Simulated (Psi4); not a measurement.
# DSD-PBEP86/6-31G(d) (density fitting for correlation, spherical functions) run of BSiH4O2F (SMILES OB(F)O[SiH3])

Aim: the vertical ionisation energy of BSiH4O2F at DSD-PBEP86/6-31G* (density fitting for correlation, spherical functions), from 2 runs. 

Program for the calculation: Psi4 1.11.

7 further runs of the same task are left out: 6 that didn't finish, 1 set aside as unsound or not needed.

## Step 1: The molecule

The species is BSiH4O2F (9 atoms), meant as a singlet with charge 0. As SMILES, `OB(F)O[SiH3]`. The shape is that of a PBE0-D4/def2-TZVP optimisation. This is one conformer, not always the lowest.

Bond lengths: O1–B2 1.359 Å, B2–F3 1.334 Å, B2–O4 1.348 Å, O4–Si5 1.655 Å, O1–H6 0.960 Å, Si5–H7 1.480 Å, Si5–H8 1.484 Å, Si5–H9 1.484 Å. Some angles: O1–B2–F3 120.0°, O1–B2–O4 121.1°, F3–B2–O4 118.9°, B2–O4–Si5 131.9°, B2–O1–H6 113.4°, O4–Si5–H7 106.4°, O4–Si5–H8 110.2°, O4–Si5–H9 110.2°, H7–Si5–H8 110.1°, H7–Si5–H9 110.1°.

## Step 2: A single-point energy at DSD-PBEP86/6-31G(d) (density fitting for correlation, spherical functions)

calc.dat reads:

```
memory 2200 mb

molecule system {
  0 1
  O     -1.614100     0.556700     0.394000
  B     -0.395400     1.157100     0.352700
  F     -0.277300     2.450800     0.657900
  O      0.708900     0.466900     0.006200
  Si     0.934200    -1.114900    -0.425000
  H     -2.322500     1.149900     0.654100
  H      2.381900    -1.273900    -0.690900
  H      0.154500    -1.427600    -1.647800
  H      0.518200    -2.011000     0.681800
  symmetry c1
}

set basis 6-31G*
set puream true
set e_convergence 1e-09
set d_convergence 1e-08
set scf_type pk
set dft_radial_points 99
set dft_spherical_points 590
set num_frozen_docc 9

energy_value, wavefunction = energy("dsd-pbep86", return_wfn=True)
```

The run is started by

```console
$ psi4 calc.dat calc.out -n 1
```

calc.out:

```text
[...]
  Running in c1 symmetry.
[...]
  Nuclear repulsion =  222.106225101530924
[...]
  Multiplicity = 1
[...]
  Nalpha       = 24
  Nbeta        = 24
[...]
    Number of basis functions: 82
[...]
   @RKS iter   1:  -565.89718515368065   -8.87669e-01   7.61205e-03 DIIS/ADIIS
[...]
   @RKS iter  11:  -566.04546156968092   -3.97904e-12   5.83407e-09 DIIS
[...]
    Orbital Energies [Eh]
    ---------------------
    Doubly Occupied:
       1A    -67.861173     2A    -25.731803     3A    -20.091521
       4A    -20.075963     5A     -7.397585     6A     -5.858427
       7A     -4.049208     8A     -4.047395     9A     -4.047374
      10A     -1.469897    11A     -1.276498    12A     -1.240055
      13A     -0.744655    14A     -0.700540    15A     -0.675938
      16A     -0.609853    17A     -0.605792    18A     -0.559812
      19A     -0.521750    20A     -0.512230    21A     -0.499874
      22A     -0.473828    23A     -0.426537    24A     -0.420373
[...]
  @RKS Final Energy:  -566.04546156968092
   => Energetics <=
    Nuclear Repulsion Energy =            222.1062251015309243
    One-Electron Energy =               -1225.5090832910518657
    Two-Electron Energy =                 452.7924715794847543
    DFT Exchange-Correlation Energy =     -15.4350749596447674
    Empirical Dispersion Energy =           0.0000000000000000
    VV10 Nonlocal Energy =                  0.0000000000000000
    Total Energy =                       -566.0454615696809242
[...]
 Multipole Moments:
 ------------------------------------------------------------------------------------
     Multipole            Electronic (a.u.)      Nuclear  (a.u.)        Total (a.u.)
 ------------------------------------------------------------------------------------
 L = 1.  Multiply by 2.5417464519 to convert [e a0] to [Debye]
 Dipole X            :         -1.7998513            1.2854045           -0.5144468
 Dipole Y            :          7.3995631           -7.5942871           -0.1947240
 Dipole Z            :          2.1350190           -2.1025089            0.0325101
 Magnitude           :                                                    0.5510262
[...]
```

Wall time 13 s (1 thread of Intel Xeon Platinum 8375C at 2.90GHz (Ice Lake), shared host); peak memory 1.3 GiB.

## Step 3: The doublet cation at the same level

bfh4o2si.dat reads:

```
memory 2200 mb

molecule geom {
  1 2
  O
  B 1 1.359197
  F 2 1.334449 1 120.04275
  O 2 1.34756 3 118.87028 1 179.99096
  Si 4 1.654927 2 131.9216 3 179.99385
  H 1 0.95988 2 113.38885 3 -0.01857
  H 5 1.480479 4 106.41385 2 -179.93199
  H 5 1.483561 7 110.07506 4 119.35462
  H 5 1.483596 7 110.07877 8 121.28219
  units angstrom
  symmetry c1
}

set {
  basis 6-31G*
  reference uks
  puream true
  e_convergence 1e-09
  d_convergence 1e-08
  scf_type pk
  dft_radial_points 99
  dft_spherical_points 590
  num_frozen_docc 9
  maxiter 100
}

e, wfn = energy('dsd-pbep86', return_wfn=True)
```

The run is started by

```console
$ psi4 bfh4o2si.dat bfh4o2si.out -n 1
```

bfh4o2si.out:

```text
[...]
  Running in c1 symmetry.
[...]
  Nuclear repulsion =  222.106215647762497
[...]
  Multiplicity = 2
[...]
  Nalpha       = 24
  Nbeta        = 23
[...]
    Number of basis functions: 82
[...]
   @UKS iter   1:  -565.44698663308168   -4.37471e-01   7.42486e-03 ADIIS/DIIS
[...]
   @UKS iter  22:  -565.61799341972585   -5.79803e-12   9.92580e-09 DIIS
[...]
   @S^2 Observed:                7.775278872E-01
[...]
    Orbital Energies [Eh]
    ---------------------
    Alpha Occupied:
       1A    -68.104900     2A    -25.936617     3A    -20.457577
       4A    -20.316881     5A     -7.644807     6A     -6.106990
       7A     -4.298351     8A     -4.295894     9A     -4.293812
      10A     -1.674282    11A     -1.619510    12A     -1.486911
      13A     -1.046521    14A     -0.943793    15A     -0.919706
      16A     -0.885321    17A     -0.862945    18A     -0.819343
      19A     -0.787512    20A     -0.782850    21A     -0.719238
      22A     -0.707519    23A     -0.702150    24A     -0.665367
    Alpha Virtual:
      25A     -0.128614    26A     -0.068053    27A     -0.051461
[...]
  @UKS Final Energy:  -565.61799341972585
   => Energetics <=
    Nuclear Repulsion Energy =            222.1062156477624967
    One-Electron Energy =               -1213.5604182297888656
    Two-Electron Energy =                 441.1554391015232568
    DFT Exchange-Correlation Energy =     -15.3192299392227440
    Empirical Dispersion Energy =           0.0000000000000000
    VV10 Nonlocal Energy =                  0.0000000000000000
    Total Energy =                       -565.6179934197258490
[...]
 Multipole Moments:
 ------------------------------------------------------------------------------------
     Multipole            Electronic (a.u.)      Nuclear  (a.u.)        Total (a.u.)
 ------------------------------------------------------------------------------------
 L = 1.  Multiply by 2.5417464519 to convert [e a0] to [Debye]
 Dipole X            :         -0.0009858            0.0000856           -0.0009001
 Dipole Y            :         -6.2277571            7.6924660            1.4647089
 Dipole Z            :          1.5408316           -2.1382136           -0.5973819
 Magnitude           :                                                    1.5818465
[...]
```

Wall time 31 s (1 thread of Intel Xeon Platinum 8375C at 2.90GHz (Ice Lake), shared host); peak memory 1.3 GiB.

## Step 4: Outcome

Level: DSD-PBEP86/6-31G* (density fitting for correlation, spherical functions), 9 core orbitals frozen.

```
                                                                quantity          value
                                          singlet BSiH4O2F: total energy  -566.39610 Eh
                     singlet BSiH4O2F: HOMO energy (SCF part's orbitals)      -11.44 eV
                     singlet BSiH4O2F: LUMO energy (SCF part's orbitals)        2.46 eV
                   singlet BSiH4O2F: HOMO–LUMO gap (SCF part's orbitals)       13.90 eV
                                            doublet cation: total energy  -565.96451 Eh
doublet cation: HOMO energy (SCF part's orbitals) (highest over α and β)      -17.65 eV
 doublet cation: LUMO energy (SCF part's orbitals) (lowest over α and β)      -11.58 eV
                                                    doublet cation: ⟨S²⟩          0.778
                      vertical ionisation energy (to the doublet cation)      11.744 eV
```

Removing an electron at fixed nuclei costs 11.74 eV (271 kcal/mol). −ε(HOMO) before ionisation, 11.44 eV, is 0.31 eV below this ionisation energy.
